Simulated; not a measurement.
# PdCl (element-swapped structure): how the settings move a relaxation, part 2 of 3

Aim: see which settings change the result for PdCl (element-swapped structure), by how much, and at what cost.

Reference level DFT PBE, plane waves, PAW, scalar-relativistic, no spin polarisation. Earlier steps stand in the parts before.

## (3) Variant: hubbard.sites [{species: Pd, l: d, u_eff: 3.0}], hubbard.double_counting amf

input.yaml reads:

```yaml
crystal:
  lattice:
    - [3.05168, 0.0, 0.0]
    - [0.0, 3.05168, 0.0]
    - [0.0, 0.0, 3.65988]
  atoms:
    - { symbol: Cl, position: [0.0, 0.0, 0.0] }
    - { symbol: Pd, position: [0.5, 0.5, 0.5] }
  symmetry: { tolerance: 0.0003 }
kpoints:
  mp_grid: { grid: [6, 6, 5], shift: [0, 0, 0] }
magnetization:
  spin_polarized: false
scf:
  occupations: { method: fermi_dirac, width: 0.0179 }
hamiltonian:
  pseudopotentials: { kind: paw }
  xc: pbe
  hubbard: { sites: [{ species: Pd, l: d, u_eff: 3.0 }], double_counting: amf }
basis:
  ecutwfc: 420
output:
  forces: true
  stress: true
  eigenvalues: true
relax:
  max_steps: 40
  cell: {}
```

On the command line:

```
> dft run input.yaml --threads 1 --pin off --max-ram 2560MiB --backend cpu --events-out ev --progress --plain --runs-dir out
```

Log:

```text
Warning: RAYON_NUM_THREADS=1 ignored (pool sized by the plan → 1); use --threads N
Cl: projections on atomic orbitals take those of the free atom [Ne] 3s2 3p5, of charge +0.00 (hamiltonian.pseudopotentials.projection_atoms); the dataset's partial waves leave at most 2.1e-7 of an orbital's norm unspanned inside its sphere
Pd: projections on atomic orbitals take those of the free atom [Ar 3d10] 4s2 4p6 4d10, of charge +0.00 (hamiltonian.pseudopotentials.projection_atoms); the dataset's partial waves leave at most 1.0e-5 of an orbital's norm unspanned inside its sphere
Engine: dft, aarch64-unknown-linux-gnu
Pseudopotentials: kind: paw
Pseudopotential: Cl, paw, valence charge 7, recommended cutoff 420 eV (normal), Cl.paw
Pseudopotential: Pd, paw, valence charge 18, recommended cutoff 420 eV (normal), Pd.paw
Functional definition: PBE
  parameter kappa = 0.804
  parameter beta = 0.06672455060314922
  exchange = pbe_x(kappa = kappa, mu = beta*pi^2/3)
  correlation = pbe_c(beta = beta)
Crystal: 2 atoms, lattice volume = 34.084 Å³
Basis set: ecut = 420 eV, 653 PW (Γ), exchange–correlation on 48×48×50 points (8 copies of the dense FFT grid, shifted against one another)
Bands: 17, of which v1, the nominal top of the filled ones, is band 13 counted from 1 (12 counted from 0)
Symmetry: 16 space group operations
Space group: P4/mmm (ITA 123), of the structure as read, at distance tolerance 9.7e-4 Å
k-points: 30 of 180
Non-local potential: Cl, projectors of the file, l = 0: 2, l = 1: 2, l = 2: 2
Non-local potential: Pd, projectors of the file, l = 0: 2, l = 1: 2, l = 2: 2, l = 3: 1
PAW form: soft (Blöchl's): semilocal exchange-correlation on the pseudo side does not see the compensation charge
PAW one-centre angular grid: Cl, 110 points (default); XC on 64 Gauss nodes
PAW one-centre angular grid: Pd, 590 points (default); XC on 64 Gauss nodes
Initial density: superposition of atomic densities (chi_scale 0.1, normalization cell, long waves kept (reshape's long-wave potential 0.00 eV rms))
Initial wavefunctions: pseudopotential atomic-orbital guess
Functional: x = pbe(κ = 0.804, μ = 0.2195149727645171), c = pbe(β = 0.06672455060314922)
iter 1 solved again at ethr=1.07e-3 eV; its pass at ethr=3.10e-3 eV (dr2=2.68e-1 eV) is discarded
SCF iter   1: F=—  HF=-8051.814159 eV  |F-HF|=—  |Δ(HF+E_count)|=         —  Δρ=3.04e-2  dr2=2.70e-1  ethr=1.07e-3  ⟨swp⟩=1.0  Hψ=3247  notcnv=0
preconditioner: auto → none  [metal: Δε(μ)=0.008 eV  Ē_g=10.788 eV  σ=0.018 eV  W_gap=0.11  n_scr=6 (ndim 8)  ℏωp=26.2 eV  f_vac=0.000  D(μ)=7.23/eV (n_scr^D=138)  sad-step TF]
SCF iter   2: F=—  HF=-8051.802896 eV  |F-HF|=—  |Δ(HF+E_count)|=   1.13e-2  Δρ=1.81e-2  dr2=8.76e-2  ethr=1.07e-3  ⟨swp⟩=2.0  Hψ=637  notcnv=0
SCF iter   3: F=—  HF=-8051.840452 eV  |F-HF|=—  |Δ(HF+E_count)|=   3.76e-2  Δρ=2.02e-2  dr2=1.97e-1  ethr=3.50e-4  ⟨swp⟩=2.5  Hψ=1003  notcnv=0
SCF iter   4: F=—  HF=-8051.800012 eV  |F-HF|=—  |Δ(HF+E_count)|=   4.04e-2  Δρ=2.33e-3  dr2=1.41e-3  ethr=3.50e-4  ⟨swp⟩=2.2  Hψ=950  notcnv=0
SCF iter   5: F=—  HF=-8051.800279 eV  |F-HF|=—  |Δ(HF+E_count)|=   2.67e-4  Δρ=5.73e-4  dr2=3.81e-5  ethr=5.66e-6  ⟨swp⟩=2.3  Hψ=823  notcnv=0
SCF iter   6: F=—  HF=-8051.800317 eV  |F-HF|=—  |Δ(HF+E_count)|=   3.86e-5  Δρ=7.51e-5  dr2=5.68e-7  ethr=1.52e-7  ⟨swp⟩=2.9  Hψ=979  notcnv=0
SCF iter   7: F=-8051.800318 eV  HF=-8051.800318 eV  |F-HF|=1.67e-8  |Δ(HF+E_count)|=   5.05e-7  Δρ=2.36e-5  dr2=6.73e-8  ethr=4.00e-10  ⟨swp⟩=5.0  Hψ=2300  notcnv=0
SCF 1 converged in 7 iterations: F = -8051.800318 eV  dr2 = 6.73e-8
relax step   1: F+E_penalty+E_count = -8051.80031793 eV  Δ(F+E_penalty+E_count) = +0.000e0 eV  max|allowed force component| = 1.262e-28 eV/Å  Δτ_max = 0.0000 Å  P = +1.250 GPa  Ω = 34.084 Å³  (7 SCF iters, dr2 threshold 1.00e-7 eV, accepted)
Crystal: 2 atoms, lattice volume = 34.718 Å³
Basis set: ecut = 420 eV, 675 PW (Γ), exchange–correlation on 48×48×50 points (8 copies of the dense FFT grid, shifted against one another)
Initial density: handed on by an earlier stage of this run
Initial wavefunctions: those handed on with the density
iter 1 solved again at ethr=2.84e-5 eV; its pass at ethr=3.10e-3 eV (dr2=7.10e-3 eV) is discarded
SCF iter   1: F=—  HF=-8051.898236 eV  |F-HF|=—  |Δ(HF+E_count)|=         —  Δρ=5.98e-3  dr2=7.25e-3  ethr=2.84e-5  ⟨swp⟩=1.6  Hψ=3602  notcnv=0
preconditioner: auto → none  [metal: Δε(μ)=0.009 eV  Ē_g=10.812 eV  σ=0.018 eV  W_gap=0.13  n_scr=6 (ndim 8)  ℏωp=26.0 eV  f_vac=0.000  D(μ)=5.67/eV (n_scr^D=90)]
SCF iter   2: F=—  HF=-8051.898462 eV  |F-HF|=—  |Δ(HF+E_count)|=   2.27e-4  Δρ=3.69e-3  dr2=3.61e-3  ethr=2.84e-5  ⟨swp⟩=2.3  Hψ=847  notcnv=0
SCF iter   3: F=—  HF=-8051.898446 eV  |F-HF|=—  |Δ(HF+E_count)|=   1.66e-5  Δρ=2.52e-3  dr2=1.94e-3  ethr=1.45e-5  ⟨swp⟩=2.6  Hψ=923  notcnv=0
SCF iter   4: F=—  HF=-8051.898281 eV  |F-HF|=—  |Δ(HF+E_count)|=   1.64e-4  Δρ=6.19e-4  dr2=2.51e-5  ethr=7.77e-6  ⟨swp⟩=2.0  Hψ=750  notcnv=0
SCF iter   5: F=—  HF=-8051.898315 eV  |F-HF|=—  |Δ(HF+E_count)|=   3.38e-5  Δρ=2.14e-4  dr2=4.08e-6  ethr=1.00e-7  ⟨swp⟩=2.8  Hψ=938  notcnv=0
SCF iter   6: F=—  HF=-8051.898318 eV  |F-HF|=—  |Δ(HF+E_count)|=   2.79e-6  Δρ=4.62e-5  dr2=3.11e-7  ethr=1.63e-8  ⟨swp⟩=2.0  Hψ=812  notcnv=0
SCF iter   7: F=-8051.898318 eV  HF=-8051.898318 eV  |F-HF|=6.23e-9  |Δ(HF+E_count)|=   7.28e-8  Δρ=7.75e-6  dr2=7.04e-9  ethr=8.00e-10  ⟨swp⟩=4.2  Hψ=1704  notcnv=0
SCF 2 converged in 7 iterations: F = -8051.898318 eV  dr2 = 7.04e-9
relax step   2: F+E_penalty+E_count = -8051.89831802 eV  Δ(F+E_penalty+E_count) = -9.800e-2 eV  max|allowed force component| = 9.368e-30 eV/Å  Δτ_max = 0.0000 Å  P = -0.710 GPa  Ω = 34.718 Å³  energy of the carried Pulay correction = -2.293e-5 eV  (7 SCF iters, dr2 threshold 2.00e-7 eV, accepted)
Crystal: 2 atoms, lattice volume = 34.031 Å³
iter 1 solved again at ethr=1.04e-5 eV; its pass at ethr=3.10e-3 eV (dr2=2.59e-3 eV) is discarded
SCF iter   1: F=—  HF=-8051.934158 eV  |F-HF|=—  |Δ(HF+E_count)|=         —  Δρ=4.04e-3  dr2=2.70e-3  ethr=1.04e-5  ⟨swp⟩=2.0  Hψ=3520  notcnv=0
preconditioner: auto → none  [metal: Δε(μ)=0.008 eV  Ē_g=10.866 eV  σ=0.018 eV  W_gap=0.11  n_scr=6 (ndim 8)  ℏωp=26.2 eV  f_vac=0.000  D(μ)=7.19/eV (n_scr^D=138)]
SCF iter   2: F=—  HF=-8051.934405 eV  |F-HF|=—  |Δ(HF+E_count)|=   2.47e-4  Δρ=2.32e-3  dr2=6.22e-4  ethr=1.04e-5  ⟨swp⟩=2.5  Hψ=862  notcnv=0
SCF iter   3: F=—  HF=-8051.935062 eV  |F-HF|=—  |Δ(HF+E_count)|=   6.57e-4  Δρ=2.00e-3  dr2=1.52e-3  ethr=2.49e-6  ⟨swp⟩=2.0  Hψ=988  notcnv=0
SCF iter   4: F=—  HF=-8051.934804 eV  |F-HF|=—  |Δ(HF+E_count)|=   2.58e-4  Δρ=7.08e-4  dr2=4.72e-5  ethr=2.49e-6  ⟨swp⟩=2.5  Hψ=886  notcnv=0
SCF iter   5: F=—  HF=-8051.934845 eV  |F-HF|=—  |Δ(HF+E_count)|=   4.11e-5  Δρ=1.55e-4  dr2=3.04e-6  ethr=1.89e-7  ⟨swp⟩=2.1  Hψ=842  notcnv=0
SCF iter   6: F=—  HF=-8051.934846 eV  |F-HF|=—  |Δ(HF+E_count)|=   1.18e-6  Δρ=4.06e-5  dr2=4.11e-7  ethr=1.22e-8  ⟨swp⟩=2.2  Hψ=829  notcnv=0
SCF iter   7: F=-8051.934846 eV  HF=-8051.934846 eV  |F-HF|=1.42e-8  |Δ(HF+E_count)|=   4.27e-8  Δρ=1.15e-5  dr2=1.56e-8  ethr=8.00e-10  ⟨swp⟩=4.5  Hψ=1844  notcnv=0
SCF 3 converged in 7 iterations: F = -8051.934846 eV  dr2 = 1.56e-8
relax step   3: F+E_penalty+E_count = -8051.93484589 eV  Δ(F+E_penalty+E_count) = -3.653e-2 eV  max|allowed force component| = 2.180e-28 eV/Å  Δτ_max = 0.0000 Å  P = +0.530 GPa  Ω = 34.031 Å³  energy of the carried Pulay correction = +1.626e-4 eV  (7 SCF iters, dr2 threshold 2.00e-7 eV, accepted)
Crystal: 2 atoms, lattice volume = 34.133 Å³
Basis set: ecut = 420 eV, 691 PW (Γ), exchange–correlation on 48×48×50 points (8 copies of the dense FFT grid, shifted against one another)
iter 1 solved again at ethr=2.48e-6 eV; its pass at ethr=3.10e-3 eV (dr2=6.19e-4 eV) is discarded
SCF iter   1: F=—  HF=-8051.938273 eV  |F-HF|=—  |Δ(HF+E_count)|=         —  Δρ=1.88e-3  dr2=6.32e-4  ethr=2.48e-6  ⟨swp⟩=2.3  Hψ=3417  notcnv=0
preconditioner: auto → none  [metal: Δε(μ)=0.016 eV  Ē_g=10.894 eV  σ=0.018 eV  W_gap=0.21  n_scr=6 (ndim 8)  ℏωp=26.2 eV  f_vac=0.000  D(μ)=6.49/eV (n_scr^D=122)]
SCF iter   2: F=—  HF=-8051.938277 eV  |F-HF|=—  |Δ(HF+E_count)|=   3.21e-6  Δρ=1.06e-3  dr2=9.07e-5  ethr=2.48e-6  ⟨swp⟩=2.3  Hψ=761  notcnv=0
SCF iter   3: F=—  HF=-8051.938386 eV  |F-HF|=—  |Δ(HF+E_count)|=   1.09e-4  Δρ=5.67e-4  dr2=4.97e-5  ethr=3.63e-7  ⟨swp⟩=2.8  Hψ=841  notcnv=0
SCF iter   4: F=—  HF=-8051.938428 eV  |F-HF|=—  |Δ(HF+E_count)|=   4.18e-5  Δρ=5.66e-4  dr2=1.30e-4  ethr=1.99e-7  ⟨swp⟩=2.0  Hψ=858  notcnv=0
SCF iter   5: F=—  HF=-8051.938403 eV  |F-HF|=—  |Δ(HF+E_count)|=   2.41e-5  Δρ=1.05e-4  dr2=1.57e-6  ethr=1.99e-7  ⟨swp⟩=2.5  Hψ=839  notcnv=0
SCF iter   6: F=-8051.938404 eV  HF=-8051.938404 eV  |F-HF|=1.00e-8  |Δ(HF+E_count)|=   3.55e-7  Δρ=1.76e-5  dr2=4.60e-8  ethr=8.00e-10  ⟨swp⟩=2.3  Hψ=1759  notcnv=0
SCF 4 converged in 6 iterations: F = -8051.938404 eV  dr2 = 4.60e-8
relax step   4: F+E_penalty+E_count = -8051.93840382 eV  Δ(F+E_penalty+E_count) = -3.558e-3 eV  max|allowed force component| = 1.385e-29 eV/Å  Δτ_max = 0.0000 Å  P = +0.271 GPa  Ω = 34.133 Å³  energy of the carried Pulay correction = +1.709e-4 eV  (6 SCF iters, dr2 threshold 2.00e-7 eV, accepted)
Crystal: 2 atoms, lattice volume = 34.253 Å³
iter 1 solved again at ethr=8.64e-9 eV; its pass at ethr=3.10e-3 eV (dr2=2.16e-6 eV) is discarded
SCF iter   1: F=—  HF=-8051.938488 eV  |F-HF|=—  |Δ(HF+E_count)|=         —  Δρ=1.01e-4  dr2=1.85e-6  ethr=8.64e-9  ⟨swp⟩=3.3  Hψ=3220  notcnv=0
preconditioner: auto → none  [metal: Δε(μ)=0.021 eV  Ē_g=10.874 eV  σ=0.018 eV  W_gap=0.28  n_scr=6 (ndim 8)  ℏωp=26.2 eV  f_vac=0.000  D(μ)=6.32/eV (n_scr^D=92)]
SCF iter   2: F=—  HF=-8051.938489 eV  |F-HF|=—  |Δ(HF+E_count)|=   4.74e-7  Δρ=6.29e-5  dr2=6.36e-7  ethr=7.40e-9  ⟨swp⟩=2.1  Hψ=662  notcnv=0
SCF iter   3: F=—  HF=-8051.938489 eV  |F-HF|=—  |Δ(HF+E_count)|=   3.08e-7  Δρ=4.45e-5  dr2=6.82e-7  ethr=2.54e-9  ⟨swp⟩=2.2  Hψ=816  notcnv=0
SCF iter   4: F=-8051.938489 eV  HF=-8051.938489 eV  |F-HF|=4.60e-9  |Δ(HF+E_count)|=   4.23e-8  Δρ=1.53e-5  dr2=2.51e-8  ethr=8.00e-10  ⟨swp⟩=3.0  Hψ=1739  notcnv=0
SCF 5 converged in 4 iterations: F = -8051.938489 eV  dr2 = 2.51e-8
relax step   5: F+E_penalty+E_count = -8051.93848879 eV  Δ(F+E_penalty+E_count) = -8.496e-5 eV  max|allowed force component| = 9.171e-30 eV/Å  Δτ_max = 0.0000 Å  P = +0.004 GPa  Ω = 34.253 Å³  energy of the carried Pulay correction = +1.510e-4 eV  (4 SCF iters, dr2 threshold 2.00e-7 eV, accepted)
Basis set: ecut = 420 eV, 691 PW (Γ), exchange–correlation on 48×48×48 points (8 copies of the dense FFT grid, shifted against one another)
Initial wavefunctions: pseudopotential atomic-orbital guess (no wavefunctions were taken with the density)
iter 1 solved again at ethr=6.57e-8 eV; its pass at ethr=3.10e-3 eV (dr2=1.64e-5 eV) is discarded
SCF iter   1: F=—  HF=-8051.938299 eV  |F-HF|=—  |Δ(HF+E_count)|=         —  Δρ=3.57e-4  dr2=3.33e-6  ethr=6.57e-8  ⟨swp⟩=3.0  Hψ=3897  notcnv=0
SCF iter   2: F=—  HF=-8051.938405 eV  |F-HF|=—  |Δ(HF+E_count)|=   1.05e-4  Δρ=1.70e-4  dr2=8.36e-7  ethr=1.33e-8  ⟨swp⟩=3.0  Hψ=935  notcnv=0
SCF iter   3: F=—  HF=-8051.938429 eV  |F-HF|=—  |Δ(HF+E_count)|=   2.41e-5  Δρ=7.38e-5  dr2=6.92e-7  ethr=3.34e-9  ⟨swp⟩=2.0  Hψ=675  notcnv=0
SCF iter   4: F=—  HF=-8051.938432 eV  |F-HF|=—  |Δ(HF+E_count)|=   3.59e-6  Δρ=4.13e-5  dr2=3.66e-7  ethr=2.77e-9  ⟨swp⟩=2.7  Hψ=826  notcnv=0
SCF iter   5: F=—  HF=-8051.938433 eV  |F-HF|=—  |Δ(HF+E_count)|=   4.11e-7  Δρ=2.22e-5  dr2=7.48e-8  ethr=1.46e-9  ⟨swp⟩=1.9  Hψ=698  notcnv=0
SCF iter   6: F=—  HF=-8051.938433 eV  |F-HF|=—  |Δ(HF+E_count)|=   7.83e-8  Δρ=7.29e-6  dr2=5.63e-9  ethr=2.99e-10  ⟨swp⟩=2.9  Hψ=904  notcnv=0
SCF iter   7: F=—  HF=-8051.938433 eV  |F-HF|=—  |Δ(HF+E_count)|=   3.72e-9  Δρ=8.51e-7  dr2=7.67e-11  ethr=2.25e-11  ⟨swp⟩=2.0  Hψ=870  notcnv=0
SCF iter   8: F=-8051.938433 eV  HF=-8051.938433 eV  |F-HF|=3.64e-12  |Δ(HF+E_count)|=  2.20e-10  Δρ=9.29e-8  dr2=1.02e-12  ethr=1.00e-12  ⟨swp⟩=5.0  Hψ=1993  notcnv=0
SCF 6 converged in 8 iterations: F = -8051.938433 eV  dr2 = 1.02e-12
relax step   6: F+E_penalty+E_count = -8051.93843288 eV  Δ(F+E_penalty+E_count) = +5.591e-5 eV  max|allowed force component| = 3.747e-30 eV/Å  Δτ_max = 0.0000 Å  P = +0.037 GPa  Ω = 34.253 Å³  stress off target by 5.76e-2 GPa  SCF on the basis re-selected at this cell (its energy is not comparable with the rows above)  (8 SCF iters)
basis re-selected at this cell: Δ(F+E_penalty+E_count) = +5.591e-5 eV, ΔP = +0.033 GPa vs the last step (what re-selecting the basis moved, of the pressure what is left beyond the Pulay correction that the steps carried, after the strain that the cell walked since its last selection, with what the two solves' SCF thresholds leave and, on support functions, any second-order correction that the steps lacked; it is no measure of the basis error at this ecutwfc). The dense FFT grid was sized anew with the basis: this SCF ran on 24×24×24 points, the steps before it on 24×24×25, so part of this shift can come from that change (see relax.cell in the input reference). This SCF's stress stands 5.76e-2 GPa from its target on what of the cell is left free (relax.cell.stress_tol is 5.00e-2 GPa) and its largest allowed force component is 3.75e-30 eV/Å (relax.f_tol is 1.00e-2 eV/Å): not within both, so this SCF does not close the relaxation
Crystal: 2 atoms, lattice volume = 34.269 Å³
iter 1 solved again at ethr=6.05e-9 eV; its pass at ethr=3.10e-3 eV (dr2=1.51e-6 eV) is discarded
SCF iter   1: F=—  HF=-8051.938437 eV  |F-HF|=—  |Δ(HF+E_count)|=         —  Δρ=7.27e-5  dr2=9.05e-7  ethr=6.05e-9  ⟨swp⟩=3.0  Hψ=3302  notcnv=0
preconditioner: auto → none  [metal: Δε(μ)=0.020 eV  Ē_g=10.872 eV  σ=0.018 eV  W_gap=0.27  n_scr=6 (ndim 8)  ℏωp=26.2 eV  f_vac=0.000  D(μ)=6.29/eV (n_scr^D=92)]
SCF iter   2: F=—  HF=-8051.938437 eV  |F-HF|=—  |Δ(HF+E_count)|=   1.88e-8  Δρ=4.24e-5  dr2=1.46e-7  ethr=3.62e-9  ⟨swp⟩=2.0  Hψ=759  notcnv=0
SCF iter   3: F=—  HF=-8051.938437 eV  |F-HF|=—  |Δ(HF+E_count)|=   1.76e-7  Δρ=2.43e-5  dr2=1.24e-7  ethr=5.85e-10  ⟨swp⟩=2.8  Hψ=857  notcnv=0
SCF iter   4: F=—  HF=-8051.938437 eV  |F-HF|=—  |Δ(HF+E_count)|=   3.69e-8  Δρ=2.06e-5  dr2=1.47e-7  ethr=4.97e-10  ⟨swp⟩=2.1  Hψ=825  notcnv=0
SCF iter   5: F=-8051.938437 eV  HF=-8051.938437 eV  |F-HF|=2.98e-9  |Δ(HF+E_count)|=   1.88e-8  Δρ=3.92e-6  dr2=4.54e-9  ethr=3.32e-11  ⟨swp⟩=3.0  Hψ=1945  notcnv=0
SCF 7 converged in 5 iterations: F = -8051.938437 eV  dr2 = 4.54e-9
relax step   7: F+E_penalty+E_count = -8051.93843673 eV  Δ(F+E_penalty+E_count) = -3.852e-6 eV  max|allowed force component| = 2.603e-29 eV/Å  Δτ_max = 0.0000 Å  P = +0.002 GPa  Ω = 34.269 Å³  energy of the carried Pulay correction = -2.710e-6 eV  (5 SCF iters, dr2 threshold 8.30e-9 eV, accepted)
iter 1 solved again at ethr=5.09e-8 eV; its pass at ethr=3.10e-3 eV (dr2=1.27e-5 eV) is discarded
SCF iter   1: F=—  HF=-8051.938443 eV  |F-HF|=—  |Δ(HF+E_count)|=         —  Δρ=4.26e-6  dr2=4.76e-9  ethr=5.09e-8  ⟨swp⟩=3.0  Hψ=3900  notcnv=0
preconditioner: auto → none  [metal: Δε(μ)=0.020 eV  Ē_g=10.871 eV  σ=0.018 eV  W_gap=0.27  n_scr=6 (ndim 8)  ℏωp=26.2 eV  f_vac=0.000  D(μ)=6.29/eV (n_scr^D=92)]
SCF iter   2: F=—  HF=-8051.938442 eV  |F-HF|=—  |Δ(HF+E_count)|=   7.47e-7  Δρ=3.66e-6  dr2=5.14e-9  ethr=1.90e-11  ⟨swp⟩=2.0  Hψ=866  notcnv=0
SCF iter   3: F=—  HF=-8051.938442 eV  |F-HF|=—  |Δ(HF+E_count)|=  9.58e-10  Δρ=1.75e-6  dr2=2.83e-10  ethr=1.90e-11  ⟨swp⟩=2.0  Hψ=651  notcnv=0
SCF iter   4: F=—  HF=-8051.938442 eV  |F-HF|=—  |Δ(HF+E_count)|=  5.31e-10  Δρ=6.06e-7  dr2=9.56e-11  ethr=1.13e-12  ⟨swp⟩=2.0  Hψ=872  notcnv=0
SCF iter   5: F=-8051.938442 eV  HF=-8051.938442 eV  |F-HF|=0.00e0  |Δ(HF+E_count)|=  5.46e-12  Δρ=2.50e-7  dr2=6.69e-12  ethr=1.00e-12  ⟨swp⟩=3.2  Hψ=2204  notcnv=0
SCF 8 converged in 5 iterations: F = -8051.938442 eV  dr2 = 6.69e-12
relax step   8: F+E_penalty+E_count = -8051.93844221 eV  Δ(F+E_penalty+E_count) = -5.478e-6 eV  max|allowed force component| = 2.524e-29 eV/Å  Δτ_max = 0.0000 Å  P = +0.001 GPa  Ω = 34.269 Å³  stress off target by 2.29e-3 GPa  SCF on the basis re-selected at this cell (its energy is not comparable with the rows above)  (5 SCF iters)
basis re-selected at this cell: Δ(F+E_penalty+E_count) = -5.478e-6 eV, ΔP = -0.001 GPa vs the last step (what re-selecting the basis moved, of the pressure what is left beyond the Pulay correction that the steps carried, after the strain that the cell walked since its last selection, with what the two solves' SCF thresholds leave and, on support functions, any second-order correction that the steps lacked; it is no measure of the basis error at this ecutwfc). This SCF's stress stands 2.29e-3 GPa from its target on what of the cell is left free (relax.cell.stress_tol is 5.00e-2 GPa) and its largest allowed force component is 2.52e-29 eV/Å (relax.f_tol is 1.00e-2 eV/Å): within both
SCF converged after 5 iterations
Free energy (F): -8051.938442 eV
Harris-Foulkes:  -8051.938442 eV  (|F-HF|=0.00e0)
Internal energy: -8051.932282 eV  (E = F + TS)
E sigma→0 (E₀):  -8051.935362 eV
Entropy (-TS):   -0.006160 eV (-3.080 meV/atom)
Fermi energy:    12.090798 eV
--- Per-component energies (eV) ---
  E_band       = -230.567860
  E_kinetic    = 674.329364
  E_local      = -2499.475980  (includes V_loc(G=0)·N_el)
  E_nonlocal   = 249.874877
  E_hartree    = 1002.027229
  E_xc         = -273.592529
  E_vxc        = -330.727983  (∫ρ·V_xc dr)
  E_hubbard    = -0.039981  (on-site DFT+U / exact-exchange correction)
  E_vhub       = -0.079962  (the Hubbard potential's part of the band-sum identity)
  E_paw        = -4411.259707  (= ΣΔE_a)
  E_vpaw       = -328.542911  (= ΣTr[D̂ρ^β])
  E_aug_tail   = 0.000282  (compensation charges beyond the density's cutoff)
  E_ewald      = -2793.795837
  E_smearing   = -0.006160  (= −TS)
  E_closure    = -0.000000  (closes the sum)
  Σ components = -8051.938442   (vs F -8051.938442, Δ=0.00e0)
DFT+U double counting: amf (around mean field; hamiltonian.hubbard.double_counting)
--- Forces (eV/Å), atoms counted from 1 ---
  atom   1  Cl     0.00000000     0.00000000     0.00000000
  atom   2  Pd    -0.00000000     0.00000000     0.00000000
  max |Σ_I F_I| component: 5.05e-29 eV/Å
--- Stress (GPa, compression-positive) ---
        0.002290       0.000000       0.000000
        0.000000       0.002290       0.000000
        0.000000       0.000000      -0.000144
  P = ⅓ Tr σ = 0.0015 GPa (0.015 kbar)
--- Band table (eV; the first three rows and the last of 30) ---
  k-point 0: bands = ["-71.2461", "-37.0183", "-37.0040", "-37.0040", "-4.5953", "9.0883", "9.0906", "9.0906", "9.1234", "9.1321", "11.0972", "11.1086", "11.1086", "12.6294", "20.9068", "20.9097", "27.0451"]
  k-point 1: bands = ["-71.2455", "-37.0299", "-37.0031", "-37.0031", "-4.3798", "7.0750", "8.7835", "8.7835", "9.2441", "10.0563", "11.1359", "11.5777", "11.5777", "14.1049", "20.5830", "21.2169", "23.9417"]
  k-point 2: bands = ["-71.2449", "-37.0485", "-37.0016", "-37.0016", "-3.9848", "5.2946", "8.4159", "8.4159", "9.4362", "11.0815", "11.1998", "12.2728", "12.2728", "16.0809", "19.2189", "20.0364", "21.7826"]
  k-point 29: bands = ["-71.2413", "-37.0422", "-37.0313", "-37.0313", "-3.0149", "6.1573", "6.1573", "6.3431", "11.2006", "11.4487", "12.3080", "12.3080", "12.5470", "15.8200", "16.5218", "16.5218", "20.9765"]
Occupation matrices written to <dir>
--- Relaxed structure (6 steps of the walk, 6 accepted, 2 SCFs on fresh bases) ---
  F+E_penalty+E_count = -8051.93844221 eV   max|allowed force component| = 2.524e-29 eV/Å   (the final SCF, on the basis selected at the relaxed cell)
  cell:  # Å, volume = 34.2694 Å³
    - [3.2480722017353987, -9.630085518721572e-34, 0.0]
    - [-2.3791975987429763e-34, 3.2480722017353987, 0.0]
    - [0.0, 0.0, 3.248292032393409]
  atoms:
    - { symbol: Cl, position: [2.263102425533183e-34, -3.007608887963489e-35, 0.0] }
    - { symbol: Pd, position: [0.5000000000000001, 0.5000000000000001, 0.5] }
```

Run time: 12 s. Hardware: 1 thread of Arm Neoverse V2, shared host; peak memory 0.35 GiB.

Changing the Hubbard U moves the energy by -19.2 meV/atom, and the final volume goes from 34.20 to 34.27 Å³. The U term adds an energy of its own, so the shift says nothing about which run is better. Cost: 49 SCF cycles against 50.

[end of part 2 of 3]
